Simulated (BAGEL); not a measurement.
# GeN2H5 (SMILES [NH][GeH2][NH2]): UHF/def2-SVPD (density fitting with qzvpp-jkfit)

Aim: the energy change on altering one bond length of GeN2H5 at UHF/def2-SVPD (density fitting with qzvpp-jkfit), from 2 runs. 

The results are computed with BAGEL 1.2.2.

2 further runs of the same task are left out: 2 that didn't finish. Runs told in other sessions of the task aren't counted.

**1. Starting point**

The species is GeN2H5 (8 atoms), meant as a doublet with charge 0. As SMILES, `[NH][GeH2][NH2]`. The coordinates come from a PBE0-D4/def2-TZVP relaxation. This is one conformer, not always the lowest.

Bond lengths: N1–Ge2 1.861 Å, Ge2–N3 1.829 Å, N1–H4 1.025 Å, Ge2–H5 1.552 Å, Ge2–H6 1.541 Å, N3–H7 1.011 Å, N3–H8 1.010 Å. Angles: N1–Ge2–N3 104.2°, N1–Ge2–H5 105.7°, N1–Ge2–H6 114.1°, N3–Ge2–H5 115.8°, N3–Ge2–H6 107.4°, Ge2–N1–H4 109.3°, Ge2–N3–H7 113.9°, Ge2–N3–H8 115.2°, H5–Ge2–H6 109.8°, H7–N3–H8 109.1°.

**2. A single-point energy at UHF/def2-SVPD (density fitting with qzvpp-jkfit)**

File hf.json:

```json
{ "bagel": [

{
  "title": "molecule",
  "basis": "def2-svpd.json",
  "df_basis": "qzvpp-jkfit",
  "angstrom": "true",
  "geometry": [
    { "atom": "N", "xyz": [      -1.696200,      -0.133000,      -0.510200 ] },
    { "atom": "Ge", "xyz": [       0.044800,       0.440000,      -0.185400 ] },
    { "atom": "N", "xyz": [       0.758300,      -0.869000,       0.874100 ] },
    { "atom": "H", "xyz": [      -2.241700,       0.643600,      -0.898100 ] },
    { "atom": "H", "xyz": [       0.698700,       0.607500,      -1.583100 ] },
    { "atom": "H", "xyz": [       0.135600,       1.765700,       0.595000 ] },
    { "atom": "H", "xyz": [       0.680200,      -1.798300,       0.484200 ] },
    { "atom": "H", "xyz": [       1.712300,      -0.713500,       1.167600 ] }
  ]
},

{ "title": "uhf", "nopen": 1 },

{ "title": "print", "file": "orbitals.molden", "orbitals": "true" }

]}
```

The basis set def2-SVPD is read from a file made from the Basis Set Exchange's data (not shown).

Run with:

```console
BAGEL_NUM_THREADS=1 BAGEL hf.json > hf.out
```

What it wrote:

```text
* using 1 threads per process

  ===============================================================
  ===============================================================

  *** Geometry ***

  { "atom" : "N", "xyz" : [     -3.205353,     -0.251334,     -0.964138 ] },
  { "atom" : "Ge", "xyz" : [      0.084660,      0.831479,     -0.350355 ] },
  { "atom" : "N", "xyz" : [      1.432979,     -1.642172,      1.651810 ] },
  { "atom" : "H", "xyz" : [     -4.236199,      1.216228,     -1.697163 ] },
  { "atom" : "H", "xyz" : [      1.320352,      1.148009,     -2.991625 ] },
  { "atom" : "H", "xyz" : [      0.256247,      3.336689,      1.124387 ] },
  { "atom" : "H", "xyz" : [      1.285392,     -3.398294,      0.915005 ] },
  { "atom" : "H", "xyz" : [      3.235778,     -1.348320,      2.206444 ] },

  Number of auxiliary basis functions:      510

  Since a DF basis is specified, we compute 2- and 3-index integrals:
    o Being stored without compression. Storage requirement is 0.057 GB

  Number of basis functions:      118
  Number of electrons      :       51

    * METHOD: MOLECULE                             0.32

  *** Open-shell HF ***

  === Nuclear Repulsion ===
   201.4552582424

      * DIIS with orbital gradients will be used.

  === UHF iteration (def2-svpd.json) ===
      0      -2186.40592830          0.04108045           0.23
      1      -2186.59842172          0.03451962           0.23
      2      -2186.72414293          0.02044386           0.23
      3      -2186.80029786          0.00229552           0.22
      4      -2186.80381179          0.00080144           0.23
      5      -2186.80431732          0.00031704           0.23
      6      -2186.80445298          0.00011309           0.23
      7      -2186.80451275          0.00005695           0.23
      8      -2186.80453228          0.00002834           0.23
      9      -2186.80453702          0.00001064           0.23
     10      -2186.80453727          0.00000477           0.23
     11      -2186.80453733          0.00000336           0.23
     12      -2186.80453737          0.00000285           0.23
     13      -2186.80453740          0.00000226           0.23
     14      -2186.80453741          0.00000143           0.23
     15      -2186.80453742          0.00000093           0.23
     16      -2186.80453743          0.00000062           0.23
     17      -2186.80453744          0.00000031           0.22
     18      -2186.80453744          0.00000014           0.23
     19      -2186.80453744          0.00000008           0.23
     20      -2186.80453744          0.00000006           0.23
     21      -2186.80453744          0.00000004           0.22
     22      -2186.80453744          0.00000003           0.24
     23      -2186.80453744          0.00000003           0.23
     24      -2186.80453744          0.00000002           0.23
     25      -2186.80453744          0.00000001           0.24
     26      -2186.80453744          0.00000001           0.23
    * SCF iteration converged.

    * S^2 (UHF) is 0.7608

    * Permanent dipole moment:
           (   -0.553048,    -0.451149,     0.331004) a.u.

    * METHOD: UHF                                  6.48

    * METHOD: PRINT                                0.04

  ===============================================================
```

Wall time 7.2 s (1 thread of Arm Neoverse V1, shared host); peak memory 0.17 GiB.

**3. The distorted shape, same level**

File input.json:

```json
{ "bagel": [

{
  "title": "molecule",
  "basis": "def2-svpd.json",
  "df_basis": "qzvpp-jkfit",
  "angstrom": true,
  "geometry": [
    { "atom": "N", "xyz": [   -1.672773,    0.145751,   -0.393246 ] },
    { "atom": "Ge", "xyz": [    0.068227,    0.718751,   -0.068446 ] },
    { "atom": "N", "xyz": [    0.781727,   -0.590249,    0.991054 ] },
    { "atom": "H", "xyz": [   -2.218273,    0.922351,   -0.781146 ] },
    { "atom": "H", "xyz": [    0.722127,    0.886251,   -1.466146 ] },
    { "atom": "H", "xyz": [    0.159027,    2.044451,    0.711954 ] },
    { "atom": "H", "xyz": [    0.680200,   -1.798300,    0.484200 ] },
    { "atom": "H", "xyz": [    1.735727,   -0.434749,    1.284554 ] }
  ]
},
{
  "title": "uhf",
  "nopen": 1
},
{
  "title": "print",
  "file": "orbitals.molden",
  "orbitals": true
}

]}
```

The basis set def2-SVPD is read from a file made from the Basis Set Exchange's data (not shown).

Run with:

```console
BAGEL_NUM_THREADS=1 BAGEL input.json > input.out
```

What it wrote:

```text
* using 1 threads per process

  ===============================================================
  ===============================================================

  *** Geometry ***

  { "atom" : "N", "xyz" : [     -3.161083,      0.275429,     -0.743127 ] },
  { "atom" : "Ge", "xyz" : [      0.128930,      1.358243,     -0.129344 ] },
  { "atom" : "N", "xyz" : [      1.477250,     -1.115409,      1.872821 ] },
  { "atom" : "H", "xyz" : [     -4.191928,      1.742991,     -1.476152 ] },
  { "atom" : "H", "xyz" : [      1.364622,      1.674772,     -2.770614 ] },
  { "atom" : "H", "xyz" : [      0.300517,      3.863452,      1.345398 ] },
  { "atom" : "H", "xyz" : [      1.285392,     -3.398294,      0.915005 ] },
  { "atom" : "H", "xyz" : [      3.280049,     -0.821557,      2.427455 ] },

  Number of auxiliary basis functions:      510

  Since a DF basis is specified, we compute 2- and 3-index integrals:
    o Being stored without compression. Storage requirement is 0.057 GB

  Number of basis functions:      118
  Number of electrons      :       51

    * METHOD: MOLECULE                             0.34

  *** Open-shell HF ***

  === Nuclear Repulsion ===
   199.9029633096

      * DIIS with orbital gradients will be used.

  === UHF iteration (def2-svpd.json) ===
      0      -2186.34806420          0.04023227           0.23
      1      -2186.52683425          0.03564697           0.23
      2      -2186.65921241          0.02198214           0.23
      3      -2186.74978188          0.00257103           0.23
      4      -2186.75409208          0.00097995           0.23
      5      -2186.75475750          0.00039042           0.23
      6      -2186.75492767          0.00012583           0.24
      7      -2186.75499507          0.00007022           0.24
      8      -2186.75501571          0.00004643           0.25
      9      -2186.75502718          0.00002433           0.25
     10      -2186.75502910          0.00001555           0.24
     11      -2186.75502956          0.00001281           0.24
     12      -2186.75502992          0.00001083           0.24
     13      -2186.75503042          0.00000774           0.25
     14      -2186.75503069          0.00000413           0.25
     15      -2186.75503076          0.00000226           0.23
     16      -2186.75503079          0.00000135           0.24
     17      -2186.75503082          0.00000076           0.23
     18      -2186.75503083          0.00000048           0.23
     19      -2186.75503083          0.00000029           0.24
     20      -2186.75503083          0.00000019           0.23
     21      -2186.75503083          0.00000014           0.24
     22      -2186.75503083          0.00000011           0.23
     23      -2186.75503083          0.00000010           0.23
     24      -2186.75503083          0.00000008           0.23
     25      -2186.75503083          0.00000005           0.22
     26      -2186.75503083          0.00000003           0.22
     27      -2186.75503083          0.00000002           0.23
     28      -2186.75503083          0.00000001           0.23
    * SCF iteration converged.

    * S^2 (UHF) is 0.7608

    * Permanent dipole moment:
           (   -0.541045,    -0.419357,     0.339651) a.u.

    * METHOD: UHF                                  7.14

    * METHOD: PRINT                                0.04

  ===============================================================
```

It took 7.8 s on 1 thread of Arm Neoverse V1, shared host; peak memory 0.17 GiB.

**4. Results**

Level: UHF/def2-SVPD (density fitting with qzvpp-jkfit).

| quantity | value |
| --- | --- |
| first shape: total energy | -2186.80454 Eh |
| first shape: dipole moment | 2.00 D |
| first shape: ⟨S²⟩ | 0.761 |
| distorted shape: total energy | -2186.75503 Eh |
| distorted shape: dipole moment | 1.94 D |
| distorted shape: ⟨S²⟩ | 0.761 |
| energy change with the N3–H7 bond stretched from 1.011 to 1.314 Å | 1.347 eV |

In words: With the N3–H7 bond stretched from 1.011 to 1.314 Å the energy rises by 1.35 eV (31 kcal/mol). The first shape isn't relaxed at this level, so the change isn't measured from a minimum.
